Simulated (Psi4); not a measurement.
# CH4F2Si (SMILES C[SiH](F)F) at B3LYP/6-31G(d) (Cartesian functions)

What is the vertical singlet–triplet gap of CH4F2Si at B3LYP/6-31G* (Cartesian functions)? 

Program for the calculation: Psi4 1.11.

1 further run of the same task is left out (set aside as unsound or not needed).

**1. The system as given**

CH4F2Si: 8 atoms, total charge 0, spin state singlet. SMILES: `C[SiH](F)F`. Geometry: relaxed at PBE0-D4/def2-TZVP.

Bond lengths: C1–Si2 1.840 Å, Si2–F3 1.591 Å, Si2–F4 1.591 Å, C1–H5 1.092 Å, C1–H6 1.093 Å, C1–H7 1.093 Å, Si2–H8 1.477 Å. Some angles: C1–Si2–F3 109.8°, C1–Si2–F4 109.8°, F3–Si2–F4 106.8°, C1–Si2–H8 114.8°, F3–Si2–H8 107.6°, F4–Si2–H8 107.6°, Si2–C1–H5 110.7°, Si2–C1–H6 110.6°, Si2–C1–H7 110.6°, H5–C1–H6 108.3°.

**2. Energy and forces at B3LYP/6-31G(d) (Cartesian functions)**

Contents of job.py:

```python
import psi4

psi4.set_memory(2200000000)
psi4.set_num_threads(1)
psi4.core.set_output_file('psi4.out', False)

geom = psi4.geometry("""
0 1
C
Si 1 1.839778
F 2 1.590624 1 109.83062
F 2 1.59065 3 106.78544 1 119.04075
H 1 1.092467 2 110.74067 3 58.64165
H 1 1.092684 5 108.34116 2 121.40468
H 1 1.092678 5 108.33495 6 117.19376
H 2 1.477063 3 107.60779 4 115.29635
symmetry c1
no_reorient
no_com
""")

options = {'basis': '6-31G*', 'puream': False, 'e_convergence': 1e-09, 'd_convergence': 1e-08, 'scf_type': 'pk', 'dft_radial_points': 99, 'dft_spherical_points': 590}
psi4.set_options(options)

result, w = psi4.gradient('b3lyp', return_wfn=True)
print('gradient / Eh bohr^-1')
print(result.np.round(6))
print(f'energy = {w.energy():.10f} Eh')
```

Command:

```sh
$ python job.py
```

psi4.out:

```text
[...]
  Running in c1 symmetry.
[...]
  Nuclear repulsion =  183.047936551989665
[...]
  Multiplicity = 1
[...]
  Nalpha       = 21
  Nbeta        = 21
[...]
    Number of basis functions: 72
[...]
   @RKS iter   1:  -529.58527881086059   -3.85654e-01   1.04461e-02 ADIIS/DIIS
[...]
   @RKS iter  10:  -529.82527878260419   -1.93268e-12   8.79343e-09 DIIS
[...]
    Orbital Energies [Eh]
    ---------------------
    Doubly Occupied:
       1A    -66.196740     2A    -24.690788     3A    -24.690786
       4A    -10.184438     5A     -5.338628     6A     -3.699823
       7A     -3.697850     8A     -3.695023     9A     -1.192841
      10A     -1.174348    11A     -0.719877    12A     -0.555026
      13A     -0.484763    14A     -0.469355    15A     -0.453772
      16A     -0.430539    17A     -0.418533    18A     -0.414338
      19A     -0.401437    20A     -0.391864    21A     -0.327608
[...]
  @RKS Final Energy:  -529.82527878260419
   => Energetics <=
    Nuclear Repulsion Energy =            183.0479365519896646
    One-Electron Energy =               -1098.2422878788265734
    Two-Electron Energy =                 424.8625192531644075
    DFT Exchange-Correlation Energy =     -39.4934467089316996
    Empirical Dispersion Energy =           0.0000000000000000
    VV10 Nonlocal Energy =                  0.0000000000000000
    Total Energy =                       -529.8252787826041867
[...]
 Multipole Moments:
 ------------------------------------------------------------------------------------
     Multipole            Electronic (a.u.)      Nuclear  (a.u.)        Total (a.u.)
 ------------------------------------------------------------------------------------
 L = 1.  Multiply by 2.5417464519 to convert [e a0] to [Debye]
 Dipole X            :         -2.5083884            2.8864171            0.3780287
 Dipole Y            :         -1.5324585            1.7634119            0.2309534
 Dipole Z            :          5.8431305           -6.5161337           -0.6730032
 Magnitude           :                                                    0.8057162
[...]
  -Total Gradient:
     Atom            X                  Y                   Z
    ------   -----------------  -----------------  -----------------
       1       -0.000820081590    -0.000503243553     0.002629496479
       2       -0.007590722904    -0.004650789919    -0.000349979733
       3       -0.000316641043     0.011973304235    -0.003755442497
       4        0.010489192622    -0.005742367127    -0.003750231160
       5        0.001347073248     0.000829518015     0.001414750271
       6       -0.001399593130     0.000840382873     0.001736988199
       7        0.000103164903    -0.001636405114     0.001735111015
       8       -0.001772578261    -0.001086063723     0.000389393090
[...]
```

The script printed:

```text
gradient / Eh bohr^-1
[[-0.00082  -0.000503  0.002629]
 [-0.007591 -0.004651 -0.00035 ]
 [-0.000317  0.011973 -0.003755]
 [ 0.010489 -0.005742 -0.00375 ]
 [ 0.001347  0.00083   0.001415]
 [-0.0014    0.00084   0.001737]
 [ 0.000103 -0.001636  0.001735]
 [-0.001773 -0.001086  0.000389]]
energy = -529.8252787826 Eh
```

It took 10 s on 1 thread of Intel Xeon 6975P-C (Granite Rapids), shared host; peak memory 1.1 GiB.

**3. The triplet at the same level**

Contents of job.dat:

```
memory 2200 MB

molecule {
  0 3
  C     -0.73151298     1.66617152    -0.33013515
  Si     0.62228681    -1.46491569     0.34128454
  F      3.62128217    -1.28180123     0.42840091
  F     -0.06689630    -3.37108243    -1.87838777
  H     -0.02532233     2.39806245    -2.12669778
  H     -0.23186940     3.00655426     1.15896903
  H     -2.79074754     1.55789022    -0.43728263
  H     -0.22317666    -2.61859349     2.73821315
  units bohr
  symmetry c1
  no_reorient
  no_com
}

set {
  basis 6-31G*
  reference uks
  puream false
  e_convergence 1e-09
  d_convergence 1e-08
  scf_type pk
  dft_radial_points 99
  dft_spherical_points 590
  maxiter 100
}

energy_value, wavefunction = gradient('b3lyp', return_wfn=True)
oeprop(wavefunction, 'MULLIKEN_CHARGES', 'WIBERG_LOWDIN_INDICES', 'DIPOLE')
```

Command:

```sh
$ psi4 -n 1 job.dat job.out
```

job.out, cut to the lines that bear on the results:

```text
[...]
  Running in c1 symmetry.
[...]
  Nuclear repulsion =  183.047944753900339
[...]
  Multiplicity = 3
[...]
  Nalpha       = 22
  Nbeta        = 20
[...]
    Number of basis functions: 72
[...]
   @UKS iter   1:  -529.25995965455593   -6.03344e-02   1.00106e-02 ADIIS/DIIS
[...]
   @UKS iter  15:  -529.50485183387218   -5.68434e-13   5.00624e-09 DIIS
[...]
   @S^2 Observed:                2.003182646E+00
[...]
  @UKS Final Energy:  -529.50485183387218
   => Energetics <=
    Nuclear Repulsion Energy =            183.0479447539003388
    One-Electron Energy =               -1097.3278952059081348
    Two-Electron Energy =                 424.1820999435611839
    DFT Exchange-Correlation Energy =     -39.4070013254255613
    Empirical Dispersion Energy =           0.0000000000000000
    VV10 Nonlocal Energy =                  0.0000000000000000
    Total Energy =                       -529.5048518338721806
[...]
  -Total Gradient:
     Atom            X                  Y                   Z
    ------   -----------------  -----------------  -----------------
       1        0.036615946398    -0.059652626106    -0.004560599958
       2        0.011258723840     0.016402879630    -0.032812307781
       3       -0.033411761003     0.012286458138     0.020344515699
       4       -0.017386486373     0.021381060555     0.030386909601
       5       -0.009308665838     0.012110975412     0.003935456831
       6       -0.002377549755    -0.002615075515    -0.002504959593
       7        0.003943524810     0.001006819957     0.001414540504
       8        0.010661045577    -0.000968379363    -0.016151855967
[...]
 Multipole Moments:
 ------------------------------------------------------------------------------------
     Multipole            Electronic (a.u.)      Nuclear  (a.u.)        Total (a.u.)
[...]
  Mulliken Charges: (a.u.)
   Center  Symbol    Alpha    Beta     Spin     Total
       1     C     3.47440  3.09567  0.37873 -0.57007
       2    SI     7.40945  6.30584  1.10361  0.28471
       3     F     4.67068  4.58201  0.08868 -0.25269
       4     F     4.67062  4.58193  0.08869 -0.25255
       5     H     0.38411  0.38001  0.00410  0.23588
       6     H     0.39389  0.37562  0.01827  0.23049
       7     H     0.39381  0.37571  0.01810  0.23049
       8     H     0.60304  0.30321  0.29983  0.09375
   Total alpha = 22.00000, Total beta = 20.00000, Total charge = -0.00000
[...]
```

Wall time 19 s (1 thread of Intel Xeon 6975P-C (Granite Rapids), shared host); peak memory 1.1 GiB.

**4. Summary of results**

At B3LYP/6-31G* (Cartesian functions):

```
                                        quantity          value
                           singlet: total energy  -529.82528 Eh
                          singlet: dipole moment         2.05 D
                            singlet: HOMO energy       -8.91 eV
                            singlet: LUMO energy        1.37 eV
                          singlet: HOMO–LUMO gap       10.29 eV
               singlet: largest force on an atom     0.645 eV/Å
                           triplet: total energy  -529.50485 Eh
                          triplet: dipole moment         3.09 D
     triplet: HOMO energy (highest over α and β)       -0.57 eV
                                   triplet: ⟨S²⟩          2.003
               triplet: largest force on an atom     3.607 eV/Å
vertical energy of the triplet above the singlet       8.719 eV
```

What this shows: At this shape the triplet lies 8.72 eV (841 kJ/mol) above the singlet. The largest force (singlet) is 0.65 eV/Å: the shape isn't a stationary point for this species at this level.
